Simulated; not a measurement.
# NbInSe4: from a guess to a relaxed structure

The task: take a trial cell of NbInSe4 to zero force and stress.

Program: an electronic-structure code. Level of theory: DFT PBE, scalar-relativistic, plane waves, PAW. These are calculated values, not measurements.

1 further run of the same task is left out (set aside as unsound or not needed).

**1. The structure to begin with**

Symmetry: P4/mmm, No. 123, tetragonal system. The conventional cell has a = 5.287 Å, b = 5.287 Å, c = 6.281 Å, α = 90.00°, β = 90.00°, γ = 90.00°. Around Nb (site symmetry 4/mmm) lie 2 In at 3.14 Å. Around In (site symmetry 4/mmm) lie 4 Se at 2.24 Å. Around Se (site symmetry m2m) lie 2 Se at 2.12 Å and 1 In at 2.24 Å.

As a file:

```xyz
6
Lattice="5.2870 0.0000 0.0000 0.0000 5.2870 0.0000 0.0000 0.0000 6.2813" Properties=species:S:1:pos:R:3 pbc="T T T"
Nb    0.0000    0.0000    0.0000
In    0.0000    0.0000    3.1406
Se    1.5811    1.5811    3.1406
Se    3.7059    3.7059    3.1406
Se    3.7059    1.5811    3.1406
Se    1.5811    3.7059    3.1406
```

Recipe of the guess: random cell by space group and Wyckoff sites (P4/mmm, No. 123). Its size is a rough estimate.

**2. A first look at the guess**

Input file input.yaml:

```yaml
crystal:
  lattice:
    - [5.28704659, 0.0, 0.0]
    - [0.0, 5.28704659, 0.0]
    - [0.0, 0.0, 6.28126846]
  atoms:
    - { symbol: Nb, position: [0.0, 0.0, 0.0] }
    - { symbol: In, position: [0.0, 0.0, 0.5] }
    - { symbol: Se, position: [0.29905619, 0.29905619, 0.5] }
    - { symbol: Se, position: [0.70094381, 0.70094381, 0.5] }
    - { symbol: Se, position: [0.70094381, 0.29905619, 0.5] }
    - { symbol: Se, position: [0.29905619, 0.70094381, 0.5] }
basis:
  ecutwfc: 420
kpoints:
  mp_grid: { grid: [4, 4, 4] }
hamiltonian:
  xc: pbe
scf:
  occupations: { method: gaussian, width: 0.1 }
  lower_state_search: "off"
output:
  forces: true
  stress: true
  eigenvalues: true
```

Run with:

```
$ dft run input.yaml --threads 1 --pin off --max-ram 2560MiB --backend cpu --events-out ev --progress --plain --runs-dir out
```

Standard output, shortened:

```text
Warning: RAYON_NUM_THREADS=1 ignored (pool sized by the plan → 1); use --threads N
[...]
Pseudopotentials: kind: paw
Pseudopotential: Nb, paw, valence charge 13, recommended cutoff 420 eV (normal), Nb.paw
Pseudopotential: In, paw, valence charge 13, recommended cutoff 420 eV (normal), In.paw
Pseudopotential: Se, paw, valence charge 16, recommended cutoff 420 eV (normal), Se.paw
Functional definition: PBE
[...]
Crystal: 6 atoms, lattice volume = 175.579 Å³
Basis set: ecut = 420 eV, 3437 PW (Γ), exchange–correlation on 72×72×90 points (8 copies of the dense FFT grid, shifted against one another)
Bands: 54, of which v1, the nominal top of the filled ones, is band 45 counted from 1 (44 counted from 0)
Symmetry: 16 space group operations
Space group: P4/mmm (ITA 123), of the structure as read, at distance tolerance 5.6e-5 Å
k-points: 18 of 64
[...]
SCF iter   1: F=—  HF=-32007.788541 eV  |F-HF|=—  |Δ(HF+E_count)|=         —  Δρ=8.64e-3  dr2=1.16e-1  ethr=1.77e-3  ⟨swp⟩=7.4  Hψ=3798  notcnv=0
[...]
SCF iter   9: F=-32007.780724 eV  HF=-32007.780724 eV  |F-HF|=1.44e-9  |Δ(HF+E_count)|=   1.44e-8  Δρ=3.42e-6  dr2=2.86e-8  ethr=1.11e-10  ⟨swp⟩=7.8  Hψ=4829  notcnv=0
[...]
SCF converged after 9 iterations
Free energy (F): -32007.780724 eV
[...]
E sigma→0 (E₀):  -32007.743075 eV
Entropy (-TS):   -0.075299 eV (-12.550 meV/atom)
Fermi energy:    8.159815 eV
[...]
--- Forces (eV/Å), atoms counted from 1 ---
  atom   1  Nb     0.00000000     0.00000000     0.00000000
  atom   2  In     0.00000000    -0.00000000     0.00000000
  atom   3  Se    -1.93268250    -1.93268250     0.00000000
  atom   4  Se     1.93268250     1.93268250     0.00000000
  atom   5  Se     1.93268250    -1.93268250     0.00000000
  atom   6  Se    -1.93268250     1.93268250     0.00000000
[...]
--- Stress (GPa, compression-positive) ---
       58.428941       0.000000       0.000000
        0.000000      58.428941       0.000000
        0.000000       0.000000      -5.745379
  P = ⅓ Tr σ = 37.0375 GPa (370.375 kbar)
--- Band table (eV; the first three rows and the last of 18) ---
[...]
```

Wall time 13 s (1 thread of Arm Neoverse V1, shared host); peak memory 0.48 GiB.

The probe gives pressure 37.0 GPa, largest force 2.73 eV/Å, gap on this mesh none (metal). A cheap, loose relaxation comes first.

**3. A loose first relaxation**

Edit input.yaml of step 2 so:

```diff
@@ -25 +25,9 @@
   eigenvalues: true
+  populations: true
+magnetization:
+  spin_polarized: true
+relax:
+  adjacent_minimum: "off"
+  f_tol: 0.04
+  max_steps: 70
+  cell: { stress_tol: 0.4 }
```

Run with:

```
$ dft run input.yaml --threads 1 --pin off --max-ram 2560MiB --backend cpu --events-out ev --progress --plain --runs-dir out
```

Standard output:

```text
Warning: RAYON_NUM_THREADS=1 ignored (pool sized by the plan → 1); use --threads N
Engine: dft, aarch64-unknown-linux-gnu
Pseudopotentials: kind: paw
Pseudopotential: Nb, paw, valence charge 13, recommended cutoff 420 eV (normal), Nb.paw
Pseudopotential: In, paw, valence charge 13, recommended cutoff 420 eV (normal), In.paw
Pseudopotential: Se, paw, valence charge 16, recommended cutoff 420 eV (normal), Se.paw
Functional definition: PBE
  parameter kappa = 0.804
  parameter beta = 0.06672455060314922
  exchange = pbe_x(kappa = kappa, mu = beta*pi^2/3)
  correlation = pbe_c(beta = beta)
Crystal: 6 atoms, lattice volume = 175.579 Å³
Basis set: ecut = 420 eV, 3437 PW (Γ), exchange–correlation on 72×72×90 points (8 copies of the dense FFT grid, shifted against one another)
Bands: 54, of which v1, the nominal top of the filled ones, is band 45 counted from 1 (44 counted from 0)
Symmetry: 16 space group operations
Space group: P4/mmm (ITA 123), of the structure as read, at distance tolerance 5.6e-5 Å
k-points: 18 of 64
Non-local potential: Nb, projectors of the file, l = 0: 3, l = 1: 2, l = 2: 2, l = 3: 1
Non-local potential: In, projectors of the file, l = 0: 2, l = 1: 2, l = 2: 2, l = 3: 2
Non-local potential: Se, projectors of the file, l = 0: 2, l = 1: 2, l = 2: 3, l = 3: 1
PAW form: soft (Blöchl's): semilocal exchange-correlation on the pseudo side does not see the compensation charge
PAW one-centre angular grid: Nb, 590 points (default); XC on 64 Gauss nodes
PAW one-centre angular grid: In, 590 points (default); XC on 64 Gauss nodes
PAW one-centre angular grid: Se, 590 points (default); XC on 64 Gauss nodes
Initial density: superposition of atomic densities (chi_scale 0.1, normalization cell, long waves kept (reshape's long-wave potential 0.09 eV rms))
Initial wavefunctions: pseudopotential atomic-orbital guess
Functional: x = pbe(κ = 0.804, μ = 0.2195149727645171), c = pbe(β = 0.06672455060314922)
SCF iter   1: F=—  HF=-32018.570877 eV  |F-HF|=—  |Δ(HF+E_count)|=         —  Δρ=7.09e-2 (↑7.09e-2 ↓7.09e-2)  dr2=1.51e2  dr2_m=0.00e0  M=0.000 μB ∫|m|=0.000 μB  β_m=0.30  ethr=3.10e-3  ⟨swp⟩=6.7  Hψ=3565  notcnv=0  defer=1
preconditioner: auto → none  [metal: Δε(μ)=0.012 eV  Ē_g=10.942 eV  σ=0.100 eV  W_gap=0.07  n_scr=40 (ndim 8)  ℏωp=18.2 eV  f_vac=0.238  D(μ)=5.63/eV (n_scr^D=40)  sad-step TF]
SCF iter   2: F=—  HF=-32009.732085 eV  |F-HF|=—  |Δ(HF+E_count)|=    8.84e0  Δρ=2.37e-2 (↑2.37e-2 ↓2.37e-2)  dr2=8.02e0  dr2_m=0.00e0  M=0.000 μB ∫|m|=0.000 μB  β_m=0.28  ethr=3.10e-3  ⟨swp⟩=3.3  Hψ=2170  notcnv=0  defer=44
SCF iter   3: F=—  HF=-32008.046701 eV  |F-HF|=—  |Δ(HF+E_count)|=    1.69e0  Δρ=1.59e-2 (↑1.59e-2 ↓1.59e-2)  dr2=3.55e0  dr2_m=0.00e0  M=0.000 μB ∫|m|=0.000 μB  β_m=0.30  ethr=3.10e-3  ⟨swp⟩=3.3  Hψ=1609  notcnv=0  defer=28
SCF iter   4: F=—  HF=-32003.770935 eV  |F-HF|=—  |Δ(HF+E_count)|=    4.28e0  Δρ=6.21e-2 (↑6.21e-2 ↓4.32e-2)  dr2=4.23e0  dr2_m=4.34e0  M=8.432 μB ∫|m|=8.501 μB  ethr=3.10e-3  ⟨swp⟩=2.2  Hψ=1195  notcnv=0  defer=25
Mixer restart at iter 4: flushing history
SCF iter   5: F=—  HF=-32009.093284 eV  |F-HF|=—  |Δ(HF+E_count)|=         —  Δρ=2.00e-2 (↑2.00e-2 ↓1.73e-2)  dr2=5.03e0  dr2_m=2.25e-1  M=5.908 μB ∫|m|=5.934 μB  β_m=0.30  ethr=3.10e-3  ⟨swp⟩=4.2  Hψ=3910  notcnv=0  defer=58
SCF iter   6: F=—  HF=-32011.211121 eV  |F-HF|=—  |Δ(HF+E_count)|=    2.12e0  Δρ=6.41e-2 (↑6.41e-2 ↓2.57e-2)  dr2=3.18e1  dr2_m=2.20e0  M=2.561 μB ∫|m|=2.579 μB  β_m=0.15  ethr=3.10e-3  ⟨swp⟩=3.3  Hψ=3533  notcnv=0  defer=94  recentre
SCF iter   7: F=—  HF=-32008.770447 eV  |F-HF|=—  |Δ(HF+E_count)|=    2.44e0  Δρ=1.42e-2 (↑1.31e-2 ↓1.42e-2)  dr2=1.60e0  dr2_m=1.78e-1  M=5.518 μB ∫|m|=5.544 μB  β_m=0.12  ethr=3.10e-3  ⟨swp⟩=3.4  Hψ=3528  notcnv=0  defer=56
SCF iter   8: F=—  HF=-32008.950421 eV  |F-HF|=—  |Δ(HF+E_count)|=   1.80e-1  Δρ=1.96e-2 (↑1.96e-2 ↓1.31e-2)  dr2=1.89e0  dr2_m=3.35e-1  M=4.371 μB ∫|m|=4.399 μB  β_m=0.12  ethr=1.77e-3  ⟨swp⟩=2.6  Hψ=2530  notcnv=0  defer=55
SCF iter   9: F=—  HF=-32008.917822 eV  |F-HF|=—  |Δ(HF+E_count)|=   3.26e-2  Δρ=1.03e-2 (↑1.03e-2 ↓9.45e-3)  dr2=2.49e-1  dr2_m=1.38e-1  M=4.474 μB ∫|m|=4.532 μB  β_m=0.20  ethr=1.77e-3  ⟨swp⟩=1.7  Hψ=2032  notcnv=0  defer=55
SCF iter  10: F=—  HF=-32009.031484 eV  |F-HF|=—  |Δ(HF+E_count)|=   1.14e-1  Δρ=5.62e-3 (↑5.62e-3 ↓3.38e-3)  dr2=1.17e-1  dr2_m=2.50e-2  M=4.234 μB ∫|m|=4.372 μB  β_m=0.48  ethr=2.77e-4  ⟨swp⟩=2.1  Hψ=2307  notcnv=0  defer=57
SCF iter  11: F=—  HF=-32009.057756 eV  |F-HF|=—  |Δ(HF+E_count)|=   2.63e-2  Δρ=6.29e-3 (↑6.29e-3 ↓3.12e-3)  dr2=4.05e-1  dr2_m=2.06e-2  M=4.094 μB ∫|m|=4.231 μB  β_m=0.41  ethr=1.30e-4  ⟨swp⟩=2.0  Hψ=2382  notcnv=0  defer=54  recentre
SCF iter  12: F=—  HF=-32009.040944 eV  |F-HF|=—  |Δ(HF+E_count)|=   1.68e-2  Δρ=1.65e-3 (↑1.65e-3 ↓1.26e-3)  dr2=1.16e-2  dr2_m=2.60e-3  M=4.200 μB ∫|m|=4.392 μB  β_m=0.71  ethr=1.30e-4  ⟨swp⟩=1.7  Hψ=2030  notcnv=0  defer=54
SCF iter  13: F=—  HF=-32009.045643 eV  |F-HF|=—  |Δ(HF+E_count)|=   4.70e-3  Δρ=7.02e-4 (↑7.02e-4 ↓4.26e-4)  dr2=1.68e-3  dr2_m=2.68e-4  M=4.150 μB ∫|m|=4.414 μB  β_m=0.74  ethr=1.29e-5  ⟨swp⟩=2.0  Hψ=2560  notcnv=0  defer=54
SCF iter  14: F=—  HF=-32009.045708 eV  |F-HF|=—  |Δ(HF+E_count)|=   6.46e-5  Δρ=4.43e-4 (↑4.43e-4 ↓1.81e-4)  dr2=1.87e-3  dr2_m=8.47e-5  M=4.143 μB ∫|m|=4.433 μB  β_m=0.67  ethr=1.87e-6  ⟨swp⟩=2.0  Hψ=3144  notcnv=0  defer=48
SCF iter  15: F=—  HF=-32009.045538 eV  |F-HF|=—  |Δ(HF+E_count)|=   1.70e-4  Δρ=2.35e-4 (↑2.35e-4 ↓7.72e-5)  dr2=6.79e-5  dr2_m=2.85e-5  M=4.138 μB ∫|m|=4.420 μB  β_m=0.75  ethr=1.87e-6  ⟨swp⟩=2.0  Hψ=2294  notcnv=0  defer=48
SCF iter  16: F=—  HF=-32009.045592 eV  |F-HF|=—  |Δ(HF+E_count)|=   5.42e-5  Δρ=8.98e-5 (↑8.98e-5 ↓3.88e-5)  dr2=2.58e-5  dr2_m=4.77e-6  M=4.130 μB ∫|m|=4.425 μB  β_m=0.82  ethr=7.54e-8  ⟨swp⟩=2.0  Hψ=3541  notcnv=0  defer=48
SCF iter  17: F=—  HF=-32009.045599 eV  |F-HF|=—  |Δ(HF+E_count)|=   7.76e-6  Δρ=4.56e-5 (↑4.56e-5 ↓1.74e-5)  dr2=1.25e-5  dr2_m=8.35e-7  M=4.130 μB ∫|m|=4.422 μB  β_m=0.73  ethr=2.86e-8  ⟨swp⟩=2.0  Hψ=3140  notcnv=0  defer=48
SCF iter  18: F=—  HF=-32009.045599 eV  |F-HF|=—  |Δ(HF+E_count)|=   8.82e-7  Δρ=2.07e-5 (↑2.07e-5 ↓8.02e-6)  dr2=2.65e-6  dr2_m=1.98e-7  M=4.132 μB ∫|m|=4.424 μB  β_m=0.65  ethr=1.39e-8  ⟨swp⟩=2.0  Hψ=2680  notcnv=0  defer=48
SCF iter  19: F=—  HF=-32009.045599 eV  |F-HF|=—  |Δ(HF+E_count)|=   6.60e-8  Δρ=7.40e-6 (↑7.40e-6 ↓3.92e-6)  dr2=2.14e-7  dr2_m=2.86e-8  M=4.132 μB ∫|m|=4.424 μB  β_m=0.71  ethr=2.95e-9  ⟨swp⟩=1.6  Hψ=1967  notcnv=0  defer=48
SCF iter  20: F=—  HF=-32009.045599 eV  |F-HF|=—  |Δ(HF+E_count)|=   1.95e-8  Δρ=5.51e-6 (↑5.51e-6 ↓1.41e-6)  dr2=1.84e-7  dr2_m=1.27e-8  M=4.132 μB ∫|m|=4.424 μB  β_m=0.59  ethr=1.11e-10  ⟨swp⟩=11.0  Hψ=8703  notcnv=0
iter 21 did not close the SCF: its close was put off until two iterations running show no level that it waits for move by more than its bar (scf_convergence_deferred on its scf_iter line)
SCF iter  21: F=-32009.045599 eV  HF=-32009.045599 eV  |F-HF|=2.01e-9  |Δ(HF+E_count)|=   8.01e-9  Δρ=9.16e-7 (↑9.16e-7 ↓1.84e-7)  dr2=2.54e-9  dr2_m=4.05e-10  M=4.132 μB ∫|m|=4.424 μB  β_m=0.71  ethr=1.11e-10  ⟨swp⟩=2.4  Hψ=5685  notcnv=0
SCF iter  22: F=-32009.045599 eV  HF=-32009.045599 eV  |F-HF|=6.57e-9  |Δ(HF+E_count)|=  4.69e-10  Δρ=9.02e-7 (↑9.02e-7 ↓1.70e-7)  dr2=7.08e-9  dr2_m=3.13e-10  M=4.132 μB ∫|m|=4.424 μB  ethr=2.82e-12  ⟨swp⟩=1.2  Hψ=5893  notcnv=0
SCF 1 converged in 22 iterations: F = -32009.045599 eV  dr2 = 7.08e-9
relax step   1: F+E_penalty+E_count = -32009.04559852 eV  Δ(F+E_penalty+E_count) = +0.000e0 eV  max|allowed force component| = 2.065e0 eV/Å  Δτ_max = 0.0000 Å  P = +38.674 GPa  Ω = 175.579 Å³  (22 SCF iters, dr2 threshold 1.00e-7 eV, accepted)
[... from here on, the SCF cycles and remarks between the steps are left out ...]
relax step   2: F+E_penalty+E_count = -32014.39974447 eV  Δ(F+E_penalty+E_count) = -5.354e0 eV  max|allowed force component| = 7.638e-1 eV/Å  Δτ_max = 0.0209 Å  P = +22.859 GPa  Ω = 192.624 Å³  energy of the carried Pulay correction = -3.338e-3 eV  (16 SCF iters, dr2 threshold 6.00e-7 eV, accepted)
relax step   3: F+E_penalty+E_count = -32017.62793430 eV  Δ(F+E_penalty+E_count) = -3.228e0 eV  max|allowed force component| = 1.435e-1 eV/Å  Δτ_max = 0.0103 Å  P = +12.382 GPa  Ω = 208.624 Å³  energy of the carried Pulay correction = -6.203e-3 eV  (14 SCF iters, dr2 threshold 6.00e-7 eV, accepted)
relax step   4: F+E_penalty+E_count = -32019.46804043 eV  Δ(F+E_penalty+E_count) = -1.840e0 eV  max|allowed force component| = 6.357e-2 eV/Å  Δτ_max = 0.0001 Å  P = +5.597 GPa  Ω = 221.740 Å³  energy of the carried Pulay correction = -8.381e-3 eV  (12 SCF iters, dr2 threshold 6.00e-7 eV, accepted)
relax step   5: F+E_penalty+E_count = -32020.34135582 eV  Δ(F+E_penalty+E_count) = -8.733e-1 eV  max|allowed force component| = 8.729e-2 eV/Å  Δτ_max = 0.0054 Å  P = +2.085 GPa  Ω = 225.054 Å³  energy of the carried Pulay correction = -8.910e-3 eV  (13 SCF iters, dr2 threshold 6.00e-7 eV, accepted)
relax step   6: F+E_penalty+E_count = -32020.57501004 eV  Δ(F+E_penalty+E_count) = -2.337e-1 eV  max|allowed force component| = 4.258e-2 eV/Å  Δτ_max = 0.0062 Å  P = +0.875 GPa  Ω = 221.688 Å³  energy of the carried Pulay correction = -8.373e-3 eV  (11 SCF iters, dr2 threshold 6.00e-7 eV, accepted)
relax step   7: F+E_penalty+E_count = -32020.58731663 eV  Δ(F+E_penalty+E_count) = -1.231e-2 eV  max|allowed force component| = 4.520e-2 eV/Å  Δτ_max = 0.0039 Å  P = +0.043 GPa  Ω = 225.543 Å³  energy of the carried Pulay correction = -8.987e-3 eV  (9 SCF iters, dr2 threshold 6.00e-7 eV, accepted)
relax step   8: F+E_penalty+E_count = -32020.58808526 eV  Δ(F+E_penalty+E_count) = -7.686e-4 eV  max|allowed force component| = 3.724e-2 eV/Å  Δτ_max = 0.0020 Å  P = -0.039 GPa  Ω = 226.441 Å³  energy of the carried Pulay correction = -9.128e-3 eV  (9 SCF iters, dr2 threshold 1.28e-7 eV, accepted)
relax step   9: F+E_penalty+E_count = -32020.72992542 eV  Δ(F+E_penalty+E_count) = -1.418e-1 eV  max|allowed force component| = 3.409e-2 eV/Å  Δτ_max = 0.0000 Å  P = +0.986 GPa  Ω = 226.441 Å³  stress off target by 1.46e0 GPa  SCF on the basis re-selected at this cell (its energy is not comparable with the rows above)  (10 SCF iters)
relax step  10: F+E_penalty+E_count = -32020.75825649 eV  Δ(F+E_penalty+E_count) = -2.833e-2 eV  max|allowed force component| = 1.730e-3 eV/Å  Δτ_max = 0.0138 Å  P = +0.106 GPa  Ω = 232.505 Å³  energy of the carried Pulay correction = -5.138e-4 eV  (10 SCF iters, dr2 threshold 6.00e-7 eV, accepted)
relax step  11: F+E_penalty+E_count = -32020.75874552 eV  Δ(F+E_penalty+E_count) = -4.890e-4 eV  max|allowed force component| = 1.802e-3 eV/Å  Δτ_max = 0.0000 Å  P = +0.105 GPa  Ω = 232.505 Å³  stress off target by 1.70e-1 GPa  SCF on the basis re-selected at this cell (its energy is not comparable with the rows above)  (8 SCF iters)
basis re-selected at this cell: Δ(F+E_penalty+E_count) = -4.890e-4 eV, ΔP = -0.001 GPa vs the last step (what re-selecting the basis moved, of the pressure what is left beyond the Pulay correction that the steps carried, after the strain that the cell walked since its last selection, with what the two solves' SCF thresholds leave and, on support functions, any second-order correction that the steps lacked; it is no measure of the basis error at this ecutwfc). This SCF's stress stands 1.70e-1 GPa from its target on what of the cell is left free (relax.cell.stress_tol is 4.00e-1 GPa) and its largest allowed force component is 1.80e-3 eV/Å (relax.f_tol is 4.00e-2 eV/Å): within both
SCF converged after 8 iterations
Magnetization: 2.5839 μB (46.2919 up, 43.7081 down)
Absolute magnetization: 3.7251 μB (∫|ρ↑−ρ↓|, with the PAW one-centre terms)
Spin contamination: 0.3844 ħ² per cell (⟨S²⟩ above its minimum at these occupations)
Per-site moments (μB) at R_I (Å): [(2.0186724387595145, 1.1276147188009353), (0.022085398696875497, 1.1276147188009353), (-0.09037990690035323, 1.0810167251845744), (-0.09037990690035315, 1.0810167251845744), (-0.09037990690035308, 1.0810167251845744), (-0.0903799069003532, 1.0810167251845744)]
Free energy (F): -32020.758746 eV
Harris-Foulkes:  -32020.758745 eV  (|F-HF|=2.58e-8)
Internal energy: -32020.737814 eV  (E = F + TS)
E sigma→0 (E₀):  -32020.748280 eV
Entropy (-TS):   -0.020931 eV (-3.489 meV/atom)
Fermi energy:    4.359231 eV
--- Per-component energies (eV) ---
  E_band       = -2137.771719
  E_kinetic    = 1099.037501
  E_local      = -15948.273277  (includes V_loc(G=0)·N_el)
  E_nonlocal   = -1886.087118
  E_hartree    = 7415.483121
  E_xc         = -799.622827
  E_vxc        = -693.742385  (∫ρ·V_xc dr)
  E_paw        = -14876.082088  (= ΣΔE_a)
  E_vpaw       = 460.327105  (= ΣTr[D̂ρ^β])
  E_aug_tail   = -0.002355  (compensation charges beyond the density's cutoff)
  E_ewald      = -7025.190773
  E_smearing   = -0.020931  (= −TS)
  E_closure    = 0.000000  (closes the sum)
  Σ components = -32020.758746   (vs F -32020.758746, Δ=0.00e0)
--- Forces (eV/Å), atoms counted from 1 ---
  atom   1  Nb     0.00000000     0.00000000     0.00000000
  atom   2  In     0.00000000     0.00000000     0.00000000
  atom   3  Se    -0.00180244    -0.00180244     0.00000000
  atom   4  Se     0.00180244     0.00180244     0.00000000
  atom   5  Se     0.00180244    -0.00180244     0.00000000
  atom   6  Se    -0.00180244     0.00180244     0.00000000
  max |Σ_I F_I| component: 3.47e-17 eV/Å
--- Stress (GPa, compression-positive) ---
        0.170120       0.000000       0.000000
        0.000000       0.170120       0.000000
        0.000000       0.000000      -0.026579
  P = ⅓ Tr σ = 0.1046 GPa (1.046 kbar)
--- Band table (eV; the first three rows and the last of 36) ---
  k-point 0 ↑: bands = ["-51.3468", "-43.8627", "-43.8506", "-43.8430", "-43.8430", "-43.8413", "-43.8413", "-43.8346", "-43.8197", "-43.6894", "-43.6856", "-43.6856", "-43.6808", "-43.6674", "-43.6625", "-43.6625", "-43.6588", "-43.6278", "-43.6191", "-43.6191", "-43.6121", "-27.5921", "-27.5921", "-27.4713", "-10.4481", "-10.2355", "-10.0424", "-10.0424", "-9.9949", "-9.9166", "-8.4268", "-8.4268", "-6.4678", "-2.9517", "-0.4567", "0.1649", "0.1649", "1.1306", "2.2880", "2.5706", "2.5706", "3.8814", "4.0800", "4.1865", "4.2187", "4.3724", "4.3724", "5.0137", "5.0137", "5.5364", "6.4544", "6.6093", "7.5649", "7.9528"]
[... 3 lines left out ...]
--- Relaxed structure (9 steps of the walk, 9 accepted, 2 SCFs on fresh bases) ---
  F+E_penalty+E_count = -32020.75874552 eV   max|allowed force component| = 1.802e-3 eV/Å   (the final SCF, on the basis selected at the relaxed cell)
  cell:  # Å, volume = 232.5046 Å³
    - [6.521273676158733, 8.734129673292881e-33, 0.0]
    - [5.824647309775668e-33, 6.521273676158733, 0.0]
    - [0.0, 0.0, 5.467222879034837]
  atoms:
    - { symbol: Nb, position: [-1.3649814859313725e-19, 2.7555964269976446e-20, 0.0] }
    - { symbol: In, position: [-1.364981485931386e-19, 2.7555964269976236e-20, 0.5] }
    - { symbol: Se, position: [0.2990694198213964, 0.2990694198213964, 0.5] }
    - { symbol: Se, position: [0.7009305801786035, 0.7009305801786035, 0.5] }
    - { symbol: Se, position: [0.7009305801786035, 0.2990694198213964, 0.5] }
    - { symbol: Se, position: [0.2990694198213964, 0.7009305801786035, 0.5] }
--- Löwdin populations: 6 sites ---
  site symbol       q [e]    m [muB]
     0     Nb     12.4547     3.1059
     1     In     13.1619     0.0300
     2     Se     16.0382    -0.1427
     3     Se     16.0382    -0.1427
     4     Se     16.0382    -0.1427
     5     Se     16.0382    -0.1427
  spilling = 0.002564 (of n_electrons = 90.000000)
```

Run time: 7 min. Hardware: 1 thread of Arm Neoverse V1, shared host; peak memory 0.72 GiB.

Relaxation path:

| step | E - E(step 1) (eV/cell) | largest force component (eV/Å) | pressure (GPa) | volume (Å³) |
| --- | --- | --- | --- | --- |
| 1 | 0.0000 | 2.0649 | 38.67 | 175.58 |
| 2 | -5.3541 | 0.7638 | 22.86 | 192.62 |
| 3 | -8.5823 | 0.1435 | 12.38 | 208.62 |
| 4 | -10.4224 | 0.0636 | 5.60 | 221.74 |
| 5 | -11.2958 | 0.0873 | 2.09 | 225.05 |
| 6 | -11.5294 | 0.0426 | 0.88 | 221.69 |
| 7 | -11.5417 | 0.0452 | 0.04 | 225.54 |
| 8 | -11.5425 | 0.0372 | -0.04 | 226.44 |
| 9 | -11.6843 | 0.0341 | 0.99 | 226.44 |
| 10 | -11.7127 | 0.0017 | 0.11 | 232.50 |
| 11 | -11.7131 | 0.0018 | 0.10 | 232.50 |

Step 1 is the start. Steps 9, 11 each repeat the geometry before them on a plane-wave basis chosen anew, so the energy can jump there without any move.

|  | before | after | change |
| --- | --- | --- | --- |
| a (Å) | 5.287 | 6.521 | +23.3 % |
| b (Å) | 5.287 | 6.521 | +23.3 % |
| c (Å) | 6.281 | 5.467 | -13.0 % |
| volume (Å³/atom) | 29.26 | 38.75 | +32.4 % |
| shortest distance (Å) | 2.125 | 2.621 | +23.3 % |
| space group (0.01 Å) | P4/mmm | P4/mmm | same |

The run keeps the 16 symmetry operations of the start, so it could not have lowered the symmetry.

Per atom:

```tsv
atom	moment in the atom's sphere (μB)	Löwdin electrons
Nb1	2.02	12.45
In2	0.02	13.16
Se3	-0.09	16.04
Se4	-0.09	16.04
Se5	-0.09	16.04
Se6	-0.09	16.04
```

The Löwdin counts miss 0.23 of the 90 electrons, which the atomic orbitals do not span, so they are no charges.

(Part 1 of 2 ends here.)
